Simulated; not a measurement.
# SnSeO: what a guessed cell relaxes into, part 3 of 3

Aim: relax a trial structure of SnSeO and see where it ends.

DFT PBE, scalar-relativistic, plane waves, PAW.

## 4. Another rough relaxation

The end of the coarse run is made exact in the group found at a tolerance of 0.06 Å and reduced to its primitive cell.

input.yaml reads:

```yaml
crystal:
  lattice:
    - [4.615894173, 0.0, 0.0]
    - [-2.3079470865, 3.997481615, 0.0]
    - [0.0, 0.0, 5.7809425125]
  atoms:
    - { symbol: Sn, position: [0.3333333333, 0.6666666667, 0.75] }
    - { symbol: Sn, position: [0.6666666667, 0.3333333333, 0.25] }
    - { symbol: Se, position: [0.3333333333, 0.6666666667, 0.25] }
    - { symbol: Se, position: [0.6666666667, 0.3333333333, 0.75] }
    - { symbol: O, position: [0.0, 0.0, 0.0] }
    - { symbol: O, position: [0.0, 0.0, 0.5] }
basis:
  ecutwfc: 420
kpoints:
  mp_grid: { grid: [6, 6, 4] }
hamiltonian:
  xc: pbe
scf:
  occupations: { method: gaussian, width: 0.1 }
  lower_state_search: "off"
output:
  forces: true
  stress: true
  eigenvalues: true
relax:
  adjacent_minimum: "off"
  f_tol: 0.04
  max_steps: 70
  cell: { stress_tol: 0.4 }
```

Started as:

```sh
> dft run input.yaml --threads 1 --pin off --max-ram 2560MiB --backend cpu --events-out ev --progress --plain --runs-dir out
```

Output, cut to the lines that bear on the results:

```text
[...]
relax step   4: F+E_penalty+E_count = -24115.27439268 eV  Δ(F+E_penalty+E_count) = +3.439e-4 eV  max|allowed force component| = 1.480e-16 eV/Å  Δτ_max = 0.0000 Å  P = -0.022 GPa  Ω = 106.380 Å³  stress off target by 5.58e-2 GPa  SCF on the basis re-selected at this cell (its energy is not [...]
SCF converged after 6 iterations
Free energy (F): -24115.274393 eV
[...]
E sigma→0 (E₀):  -24115.264719 eV
[...]
  atoms:
    - { symbol: Sn, position: [0.33333333333333326, 0.6666666666666665, 0.7499999999999999] }
    - { symbol: Sn, position: [0.6666666666666666, 0.33333333333333326, 0.25] }
    - { symbol: Se, position: [0.33333333333333326, 0.6666666666666665, 0.25] }
    - { symbol: Se, position: [0.6666666666666666, 0.33333333333333326, 0.7499999999999999] }
    - { symbol: O, position: [-2.4274153510484863e-34, -1.017103390685195e-34, 1.3881314481612363e-36] }
    - { symbol: O, position: [-2.423069114002719e-34, -1.017103390685195e-34, 0.5] }
```

It took 17 s on 1 thread of AMD EPYC 7B13 (Zen 3), shared host; peak memory 0.49 GiB.

## 5. Final relaxation

The end of the coarse run is made exact in the group found at a tolerance of 0.06 Å and reduced to its primitive cell.

input.yaml reads:

```yaml
crystal:
  lattice:
    - [4.6255192375, 0.0, 0.0]
    - [-2.3127596188, 4.0058171654, 0.0]
    - [0.0, 0.0, 5.741289494]
  atoms:
    - { symbol: Sn, position: [0.3333333333, 0.6666666667, 0.75] }
    - { symbol: Sn, position: [0.6666666667, 0.3333333333, 0.25] }
    - { symbol: Se, position: [0.3333333333, 0.6666666667, 0.25] }
    - { symbol: Se, position: [0.6666666667, 0.3333333333, 0.75] }
    - { symbol: O, position: [0.0, 0.0, 0.0] }
    - { symbol: O, position: [0.0, 0.0, 0.5] }
basis:
  ecutwfc: 420
kpoints:
  mp_grid: { grid: [12, 12, 8] }
hamiltonian:
  xc: pbe
scf:
  occupations: { method: gaussian, width: 0.1 }
output:
  forces: true
  stress: true
  eigenvalues: true
relax:
  adjacent_minimum: "off"
  f_tol: 0.01
  max_steps: 80
  cell: { stress_tol: 0.05 }
```

Started as:

```sh
> dft run input.yaml --threads 1 --pin off --max-ram 2560MiB --backend cpu --events-out ev --progress --plain --runs-dir out
```

Output:

```text
Warning: RAYON_NUM_THREADS=1 ignored (pool sized by the plan → 1); use --threads N
[... 10 set-up lines as earlier in the session ...]
Crystal: 6 atoms, lattice volume = 106.380 Å³
Basis set: ecut = 420 eV, 2101 PW (Γ), exchange–correlation on 64×64×80 points (8 copies of the dense FFT grid, shifted against one another)
Bands: 44, of which v1, the nominal top of the filled ones, is band 36 counted from 1 (35 counted from 0)
[... 1 set-up line as earlier in the session ...]
Space group: P63/mmc (ITA 194), of the structure as read, at distance tolerance 4.7e-5 Å
k-points: 95 of 1152
[... 10 set-up lines as earlier in the session ...]
SCF iter   1: F=—  HF=-24115.307446 eV  |F-HF|=—  |Δ(HF+E_count)|=         —  Δρ=1.03e-2  dr2=1.05e-1  ethr=1.77e-3  ⟨swp⟩=6.9  Hψ=16651  notcnv=0  defer=50
preconditioner: auto → Kerker (q_TF=auto, 2.556 Å⁻¹)  [metal: Δε(μ)=0.037 eV  Ē_g=15.653 eV  σ=0.100 eV  W_gap=0.20  n_scr=22 (ndim 8)  ℏωp=26.0 eV  f_vac=0.000  D(μ)=3.67/eV (n_scr^D=22)]
SCF iter   2: F=—  HF=-24115.296240 eV  |F-HF|=—  |Δ(HF+E_count)|=   1.12e-2  Δρ=4.96e-3  dr2=3.13e-2  ethr=1.46e-4  ⟨swp⟩=1.0  Hψ=4940  notcnv=0  defer=60
SCF iter   3: F=—  HF=-24115.292472 eV  |F-HF|=—  |Δ(HF+E_count)|=   3.77e-3  Δρ=6.75e-4  dr2=4.94e-4  ethr=4.35e-5  ⟨swp⟩=1.9  Hψ=4212  notcnv=0  defer=60
SCF iter   4: F=—  HF=-24115.292255 eV  |F-HF|=—  |Δ(HF+E_count)|=   2.17e-4  Δρ=2.77e-4  dr2=1.62e-4  ethr=6.86e-7  ⟨swp⟩=2.0  Hψ=7177  notcnv=0  defer=60
SCF iter   5: F=—  HF=-24115.292221 eV  |F-HF|=—  |Δ(HF+E_count)|=   3.41e-5  Δρ=1.14e-4  dr2=9.30e-6  ethr=2.25e-7  ⟨swp⟩=3.0  Hψ=7614  notcnv=0  defer=60
SCF iter   6: F=—  HF=-24115.292162 eV  |F-HF|=—  |Δ(HF+E_count)|=   5.89e-5  Δρ=5.13e-5  dr2=2.37e-6  ethr=1.29e-8  ⟨swp⟩=2.0  Hψ=7036  notcnv=0  defer=60
SCF iter   7: F=—  HF=-24115.292162 eV  |F-HF|=—  |Δ(HF+E_count)|=   2.77e-7  Δρ=1.73e-5  dr2=2.00e-7  ethr=3.30e-9  ⟨swp⟩=2.0  Hψ=7415  notcnv=0  defer=60
SCF iter   8: F=-24115.292162 eV  HF=-24115.292162 eV  |F-HF|=1.64e-9  |Δ(HF+E_count)|=   1.02e-7  Δρ=5.37e-6  dr2=1.95e-8  ethr=1.39e-10  ⟨swp⟩=8.9  Hψ=17797  notcnv=0
SCF 1 converged in 8 iterations: F = -24115.292162 eV  dr2 = 1.95e-8
relax step   1: F+E_penalty+E_count = -24115.29216209 eV  Δ(F+E_penalty+E_count) = +0.000e0 eV  max|allowed force component| = 8.943e-17 eV/Å  Δτ_max = 0.0000 Å  P = +0.042 GPa  Ω = 106.380 Å³  (8 SCF iters, dr2 threshold 1.00e-7 eV, accepted)
Crystal: 6 atoms, lattice volume = 106.356 Å³
[... 2 set-up lines as earlier in the session ...]
iter 1 solved again at ethr=2.66e-6 eV; its pass at ethr=3.10e-3 eV (dr2=1.92e-3 eV) is discarded
SCF iter   1: F=—  HF=-24115.292957 eV  |F-HF|=—  |Δ(HF+E_count)|=         —  Δρ=1.66e-3  dr2=1.80e-3  ethr=2.66e-6  ⟨swp⟩=2.0  Hψ=17534  notcnv=0
preconditioner: auto → Kerker (q_TF=auto, 2.557 Å⁻¹)  [metal: Δε(μ)=0.006 eV  Ē_g=15.643 eV  σ=0.100 eV  W_gap=0.04  n_scr=22 (ndim 8)  ℏωp=26.0 eV  f_vac=0.000  D(μ)=3.71/eV (n_scr^D=22)]
SCF iter   2: F=—  HF=-24115.292745 eV  |F-HF|=—  |Δ(HF+E_count)|=   2.12e-4  Δρ=4.96e-4  dr2=2.87e-4  ethr=2.50e-6  ⟨swp⟩=1.0  Hψ=4180  notcnv=0
SCF iter   3: F=—  HF=-24115.292709 eV  |F-HF|=—  |Δ(HF+E_count)|=   3.61e-5  Δρ=1.15e-4  dr2=1.87e-5  ethr=3.98e-7  ⟨swp⟩=1.0  Hψ=4180  notcnv=0
SCF iter   4: F=—  HF=-24115.292649 eV  |F-HF|=—  |Δ(HF+E_count)|=   6.00e-5  Δρ=2.32e-5  dr2=4.79e-7  ethr=2.59e-8  ⟨swp⟩=2.7  Hψ=6047  notcnv=0
iter 5 did not close the SCF: its close was put off for the readings that it lacked (scf_convergence_deferred on its scf_iter line)
SCF iter   5: F=-24115.292649 eV  HF=-24115.292649 eV  |F-HF|=4.19e-8  |Δ(HF+E_count)|=   1.82e-7  Δρ=1.28e-5  dr2=1.87e-7  ethr=6.66e-10  ⟨swp⟩=2.0  Hψ=7393  notcnv=0
SCF iter   6: F=-24115.292649 eV  HF=-24115.292649 eV  |F-HF|=9.67e-9  |Δ(HF+E_count)|=  7.60e-10  Δρ=5.57e-6  dr2=2.49e-8  ethr=2.60e-10  ⟨swp⟩=2.3  Hψ=15618  notcnv=0
SCF 2 converged in 6 iterations: F = -24115.292649 eV  dr2 = 2.49e-8
relax step   2: F+E_penalty+E_count = -24115.29264880 eV  Δ(F+E_penalty+E_count) = -4.867e-4 eV  max|allowed force component| = 1.665e-16 eV/Å  Δτ_max = 0.0000 Å  P = +0.021 GPa  Ω = 106.356 Å³  energy of the carried Pulay correction = -1.426e-5 eV  (6 SCF iters, dr2 threshold 1.92e-7 eV, accepted)
Initial wavefunctions: pseudopotential atomic-orbital guess (no wavefunctions were taken with the density)
iter 1 solved again at ethr=2.38e-7 eV; its pass at ethr=3.10e-3 eV (dr2=1.71e-4 eV) is discarded
SCF iter   1: F=—  HF=-24115.292577 eV  |F-HF|=—  |Δ(HF+E_count)|=         —  Δρ=1.26e-4  dr2=4.05e-7  ethr=2.38e-7  ⟨swp⟩=2.9  Hψ=25948  notcnv=0
preconditioner: auto → Kerker (q_TF=auto, 2.557 Å⁻¹)  [metal: Δε(μ)=0.016 eV  Ē_g=15.643 eV  σ=0.100 eV  W_gap=0.09  n_scr=22 (ndim 8)  ℏωp=26.0 eV  f_vac=0.000  D(μ)=3.82/eV (n_scr^D=22)]
SCF iter   2: F=—  HF=-24115.292623 eV  |F-HF|=—  |Δ(HF+E_count)|=   4.62e-5  Δρ=6.40e-5  dr2=1.16e-7  ethr=5.63e-10  ⟨swp⟩=2.4  Hψ=7434  notcnv=0
SCF iter   3: F=—  HF=-24115.292657 eV  |F-HF|=—  |Δ(HF+E_count)|=   3.33e-5  Δρ=4.87e-6  dr2=5.62e-9  ethr=1.62e-10  ⟨swp⟩=2.0  Hψ=4916  notcnv=0
SCF iter   4: F=—  HF=-24115.292657 eV  |F-HF|=—  |Δ(HF+E_count)|=   1.03e-7  Δρ=1.28e-6  dr2=1.59e-9  ethr=7.81e-12  ⟨swp⟩=2.4  Hψ=7711  notcnv=0
SCF iter   5: F=—  HF=-24115.292657 eV  |F-HF|=—  |Δ(HF+E_count)|=   1.01e-9  Δρ=4.45e-7  dr2=2.37e-10  ethr=2.21e-12  ⟨swp⟩=2.0  Hψ=5715  notcnv=0
SCF iter   6: F=-24115.292657 eV  HF=-24115.292657 eV  |F-HF|=1.09e-11  |Δ(HF+E_count)|=  9.82e-11  Δρ=3.00e-7  dr2=5.70e-11  ethr=1.00e-12  ⟨swp⟩=4.1  Hψ=14890  notcnv=0
SCF 3 converged in 6 iterations: F = -24115.292657 eV  dr2 = 5.70e-11
relax step   3: F+E_penalty+E_count = -24115.29265682 eV  Δ(F+E_penalty+E_count) = -8.019e-6 eV  max|allowed force component| = 1.665e-16 eV/Å  Δτ_max = 0.0000 Å  P = +0.021 GPa  Ω = 106.356 Å³  stress off target by 3.04e-2 GPa  SCF on the basis re-selected at this cell (its energy is not comparable with the rows above)  (6 SCF iters)
basis re-selected at this cell: Δ(F+E_penalty+E_count) = -8.019e-6 eV, ΔP = +0.000 GPa vs the last step (what re-selecting the basis moved, of the pressure what is left beyond the Pulay correction that the steps carried, after the strain that the cell walked since its last selection, with what the two solves' SCF thresholds leave and, on support functions, any second-order correction that the steps lacked; it is no measure of the basis error at this ecutwfc). This SCF's stress stands 3.04e-2 GPa from its target on what of the cell is left free (relax.cell.stress_tol is 5.00e-2 GPa) and its largest allowed force component is 1.67e-16 eV/Å (relax.f_tol is 1.00e-2 eV/Å): within both
SCF converged after 6 iterations
Free energy (F): -24115.292657 eV
Harris-Foulkes:  -24115.292657 eV  (|F-HF|=1.09e-11)
Internal energy: -24115.273566 eV  (E = F + TS)
E sigma→0 (E₀):  -24115.283111 eV
Entropy (-TS):   -0.019091 eV (-3.182 meV/atom)
Fermi energy:    10.062243 eV
--- Per-component energies (eV) ---
  E_band       = -857.260858
  E_kinetic    = 947.873632
  E_local      = -6478.410596  (includes V_loc(G=0)·N_el)
  E_nonlocal   = -1156.971670
  E_hartree    = 3373.300816
  E_xc         = -1117.587687
  E_vxc        = -572.090937  (∫ρ·V_xc dr)
  E_paw        = -12410.822099  (= ΣΔE_a)
  E_vpaw       = -344.266223  (= ΣTr[D̂ρ^β])
  E_aug_tail   = 0.003387  (compensation charges beyond the density's cutoff)
  E_ewald      = -7272.659349
  E_smearing   = -0.019091  (= −TS)
  E_closure    = -0.000000  (closes the sum)
  Σ components = -24115.292657   (vs F -24115.292657, Δ=0.00e0)
--- Forces (eV/Å), atoms counted from 1 ---
  atom   1  Sn     0.00000000     0.00000000    -0.00000000
  atom   2  Sn     0.00000000    -0.00000000     0.00000000
  atom   3  Se     0.00000000     0.00000000    -0.00000000
  atom   4  Se    -0.00000000    -0.00000000     0.00000000
  atom   5  O      0.00000000    -0.00000000    -0.00000000
  atom   6  O      0.00000000     0.00000000    -0.00000000
  max |Σ_I F_I| component: 8.79e-17 eV/Å
--- Stress (GPa, compression-positive) ---
        0.016891      -0.000000       0.000000
       -0.000000       0.016891      -0.000000
        0.000000      -0.000000       0.030410
  P = ⅓ Tr σ = 0.0214 GPa (0.214 kbar)
--- Band table (eV; the first three rows and the last of 95) ---
  k-point 0: bands = ["-38.1415", "-38.1415", "-38.1414", "-38.1414", "-38.0880", "-38.0880", "-38.0876", "-38.0876", "-38.0752", "-38.0751", "-11.5605", "-11.4926", "-11.4663", "-11.4663", "-11.4522", "-11.4522", "-11.4520", "-11.4520", "-11.4337", "-11.4337", "-6.3264", "-5.3570", "-3.7299", "-2.9194", "4.5686", "4.6363", "6.0606", "6.0606", "6.7433", "7.0585", "7.0585", "7.8990", "8.4974", "8.4974", "8.7497", "9.0194", "9.0194", "10.1961", "13.7472", "13.7472", "14.6891", "14.6891", "15.9557", "16.1849"]
  k-point 1: bands = ["-38.1415", "-38.1415", "-38.1414", "-38.1414", "-38.0880", "-38.0880", "-38.0876", "-38.0876", "-38.0751", "-38.0751", "-11.5572", "-11.4944", "-11.4674", "-11.4674", "-11.4540", "-11.4540", "-11.4498", "-11.4498", "-11.4331", "-11.4331", "-6.2932", "-5.3970", "-3.7091", "-2.9659", "4.2121", "5.2370", "6.1108", "6.1108", "6.2194", "7.0612", "7.0612", "8.4406", "8.4406", "8.4984", "8.8492", "8.9542", "8.9542", "10.1313", "13.7947", "13.7947", "14.6102", "14.6102", "15.1048", "16.4710"]
  k-point 2: bands = ["-38.1415", "-38.1415", "-38.1415", "-38.1415", "-38.0880", "-38.0880", "-38.0877", "-38.0877", "-38.0751", "-38.0751", "-11.5480", "-11.4998", "-11.4688", "-11.4688", "-11.4583", "-11.4583", "-11.4449", "-11.4449", "-11.4325", "-11.4325", "-6.1969", "-5.5098", "-3.6471", "-3.0883", "4.0668", "5.4881", "6.0791", "6.2552", "6.2552", "7.0422", "7.0422", "8.3250", "8.3250", "8.7830", "8.7830", "9.0998", "9.1504", "10.2549", "13.7035", "13.9154", "13.9154", "14.4690", "14.4690", "16.5401"]
  k-point 94: bands = ["-38.1415", "-38.1415", "-38.1415", "-38.1415", "-38.0878", "-38.0878", "-38.0878", "-38.0878", "-38.0750", "-38.0750", "-11.5085", "-11.5085", "-11.4635", "-11.4635", "-11.4557", "-11.4557", "-11.4509", "-11.4509", "-11.4408", "-11.4408", "-5.5514", "-5.5514", "-3.3436", "-3.3436", "1.6724", "1.6724", "5.6562", "5.6562", "8.2522", "8.2522", "8.3593", "8.3593", "9.3858", "9.3858", "9.4716", "9.4716", "12.0869", "12.0869", "12.0892", "12.0892", "14.2656", "14.2656", "16.8974", "16.8974"]
--- Relaxed structure (2 steps of the walk, 2 accepted, 1 SCFs on fresh bases) ---
  F+E_penalty+E_count = -24115.29265682 eV   max|allowed force component| = 1.665e-16 eV/Å   (the final SCF, on the basis selected at the relaxed cell)
  cell:  # Å, volume = 106.3562 Å³
    - [4.632994734977907, 2.8914214164516617e-11, -3.1334976492229985e-35]
    - [-2.316497367513994, 4.012291136075963, -3.860628309155694e-35]
    - [-3.889361649782285e-35, -7.77872329956457e-35, 5.721482583985973]
  atoms:
    - { symbol: Sn, position: [0.33333333333333326, 0.6666666666666664, 0.7499999999999999] }
    - { symbol: Sn, position: [0.6666666666666666, 0.3333333333333332, 0.24999999999999997] }
    - { symbol: Se, position: [0.33333333333333326, 0.6666666666666664, 0.24999999999999997] }
    - { symbol: Se, position: [0.6666666666666666, 0.3333333333333332, 0.7499999999999999] }
    - { symbol: O, position: [-2.5992764368824125e-35, 2.2035900660071192e-35, -2.4129176200631386e-86] }
    - { symbol: O, position: [-8.251046826527603e-36, 2.0032636964125416e-36, 0.49999999999999994] }
```

Wall time 54 s (1 thread of AMD EPYC 7B13 (Zen 3), shared host); peak memory 0.68 GiB.

Relaxation path:

```
step  E - E(step 1) (eV/cell)  largest force component (eV/Å)  pressure (GPa)  volume (Å³)
   1                   0.0000                          0.0000            0.04       106.38
   2                  -0.0005                          0.0000            0.02       106.36
   3                  -0.0005                          0.0000            0.02       106.36
```

Step 1 is the start. Step 3 repeats the geometry before it on a plane-wave basis chosen anew for that cell, so its energy need not be comparable with the rows above.

|  | before | after | change |
| --- | --- | --- | --- |
| a (Å) | 4.626 | 4.633 | +0.2 % |
| b (Å) | 4.626 | 4.633 | +0.2 % |
| c (Å) | 5.741 | 5.721 | -0.3 % |
| volume (Å³/atom) | 17.73 | 17.73 | 0.0 % |
| shortest distance (Å) | 2.671 | 2.675 | +0.2 % |
| space group (0.01 Å) | P6_3/mmc | P6_3/mmc | same |

Forces and stress were held to the start's 24 operations: a distortion of lower symmetry was not tested.

## 6. Results

The summary covers parts 1 to 3. Changes of volume or cell count from the first structure of part 1.

| quantity | value |
| --- | --- |
| symmetry at the end (tolerance 0.05 Å) | space group P6_3/mmc (No. 194) |
| conventional cell | a = 4.633 Å, b = 4.633 Å, c = 5.721 Å, α = 90.00°, β = 90.00°, γ = 120.00° |
| volume | 17.73 Å³/atom |
| energy over the elements (uncorrected; H, N, O, F and Cl as molecules), grey Sn | +0.21 eV/atom |
| gap on the mesh | none (metal) |

**Reading.** The space group P6_3/mmc (No. 194) is kept, and the volume per atom shrinks by 21.5 % from the first guess. The formation energy is positive, so the separate elements lie lower. No finished test with a distortion of lower symmetry is shown, so the end may be a saddle point.
